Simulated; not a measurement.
# H₂I+ (singlet): inputs that go wrong at scale of all distances = 1.491

2 inputs are run for H₂I+ (singlet) as typed; the log has to tell whether the result can be used and what must change.

Computed with an electronic-structure code, Gaussian basis. Level: the settings change from run to run.

8 further runs of the same task are left out: 7 that didn't finish, 1 set aside as unsound or not needed.

## Step 1: The system

The geometry derives from a PBE0/def2-TZVP stationary point (not a proven minimum). All distances are scaled together. No spin-orbit coupling is included. Elements past krypton take def2 core potentials.

3 atoms, charge 1, spin multiplicity 1.

Atoms are counted from 1 here; the program's logs count them from 0.

No contacts short enough for the rule that draws bonds.

## Step 2: Input 1

in.yaml

```yaml
crystal:
  periodic: [false, false, false]
  atoms:
    - {symbol: I, position_ang: [0.000000, -0.026628, 0.000001]}
    - {symbol: H, position_ang: [0.000000, 1.676259, -1.731662]}
    - {symbol: H, position_ang: [0.000000, 1.676330, 1.731593]}
basis:
  gaussian: {orbitals: def2-SVP}
total_charge: 1
correlation: {active_space: {window: {electrons: 2, orbitals: 2}, states: [{multiplicity: 1, weights: [1, 1]}], root: 2}}
scf: {lower_state_search: light}
```

Started as:

```bash
$ dft run in.yaml --threads 1 --pin off --events-out ev --progress --plain --max-ram 2393MiB
```

The log of the run:

```text
Error: the active space averages no state 2, counted from zero
```

Wall time 0.03 s (1 thread of Arm Neoverse N1, shared host).

Diagnosis: The run was refused. The root asked for lies beyond the states averaged. To mend it, average more states or name a lower root.

## Step 3: Input 2

in.yaml

```yaml
crystal:
  periodic: [false, false, false]
  atoms:
    - {symbol: I, position_ang: [0.000000, -0.026628, 0.000001]}
    - {symbol: H, position_ang: [0.000000, 1.676259, -1.731662]}
    - {symbol: H, position_ang: [0.000000, 1.676330, 1.731593]}
basis:
  gaussian: {orbitals: def2-SVP}
total_charge: 1
correlation: {method: sc_nevpt2, electrons: outside_noble_gas, active_space: {window: {electrons: 2, orbitals: 2}, places: [1, 2]}}
accuracy: high
```

Launched as before.

The log of the run:

```text
Error: invalid value for `correlation.active_space`: name one of window, places and ras
```

It took 0.03 s on 1 thread of Arm Neoverse N1, shared host.

**Diagnosis.** The run was refused. The active space is defined twice. Fix: keep one definition.

## Step 4: Summary

| input | level | ended | cause | time |
| --- | --- | --- | --- | --- |
| 1 | CASSCF(2,2)/def2-SVP | refused | the root asked for lies beyond the states averaged | 0.03 s |
| 2 | NEVPT2(2,2)/def2-SVP | refused | the active space is defined twice | 0.03 s |

2 refused.
